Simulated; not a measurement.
# InSb: the cost of one run

Method: DFT PBE+D3(BJ), scalar-relativistic, plane waves, PAW.

10 further runs of the same task are left out: 2 that didn't finish, 8 set aside as unsound or not needed. Runs told in other sessions of the task aren't counted.

## 1. Starting point

The structure is trigonal, space group P3m1 (No. 156). Conventional cell: a = 4.645 Å, b = 4.645 Å, c = 28.000 Å, α = 90.00°, β = 90.00°, γ = 120.00°. In (site symmetry 3m) is surrounded by 3 Sb at 2.79 Å. Sb (site symmetry 3m) has 3 In at 2.79 Å in its first shell of neighbours.

Coordinates:

```
In Sb
1.0
     4.64532    0.00000    0.00000
    -2.32266    4.02297    0.00000
     0.00000    0.00000   28.00000
In Sb
1 1
Cartesian
  0.0000 2.6820 14.3873
  2.3227 1.3410 13.6127
```

This sheet was relaxed beforehand with the same method; its gap on the mesh is 0.76 eV.

## 3. The grid

Atoms count from 1 in the order of the input.

The upper layer of a bilayer is slid over the lower one; relaxed at each slide: the heights of all atoms; the origin of the map has Sb4 above In1.

- slide of the upper layer along the first cell vector, from Sb4 above In1: 9 values from 0.000 to 0.889, periodic
- slide of the upper layer along the second cell vector, from Sb4 above In1: 9 values from 0.000 to 0.889, periodic

Relaxed at each point: the heights of all atoms. Points are written as (first, second).

The two vectors of the plane (Å): (4.645, 0.000, 0.000); (-2.323, 4.023, 0.000).

(The set-up runs are not shown.)

## 4. The run at (4/9, 2/9) of the map's two axes

Input file input.yaml:

```yaml
crystal:
  lattice:
    - [4.6453220953, 0.0, 0.0]
    - [-2.3226610477, 4.0229669433, 0.0]
    - [0.0, 0.0, 19.0491157136]
  atoms:
    - { symbol: In, position: [0.3333333333, 0.6666666667, 0.2849201952] }
    - { symbol: Sb, position: [0.6666666667, 0.3333333333, 0.2362314381] }
    - { symbol: In, position: [1.1111111111, 0.5555555556, 0.4716954007] }
    - { symbol: Sb, position: [0.7777777778, 0.8888888889, 0.4189494846] }
basis:
  ecutwfc: 420
kpoints:
  mp_grid: { grid: [6, 6, 1] }
hamiltonian:
  xc: pbe
  pseudopotentials: { kind: paw, paw: { folder: soft_1 } }
  dispersion: d3bj
scf:
  occupations: { method: gaussian, width: 0.05 }
output:
  forces: true
  eigenvalues: true
relax:
  adjacent_minimum: "off"
  f_tol: 0.003
  max_steps: 20
  constraints: [{ site: 1 }, { sites: [0, 2, 3], fix: xy }]
efield:
  axis: 3
  dipole_correction: true
  ramp_width: 0.04
```

On the command line:

```bash
$ dft run input.yaml --threads 1 --pin off --max-ram 3072MiB --backend cpu --events-out ev --progress --plain --runs-dir out
```

What time and memory should one allow on 1 thread of Arm Neoverse V2, shared host?

About 54 s, with a peak of 0.5 GiB.
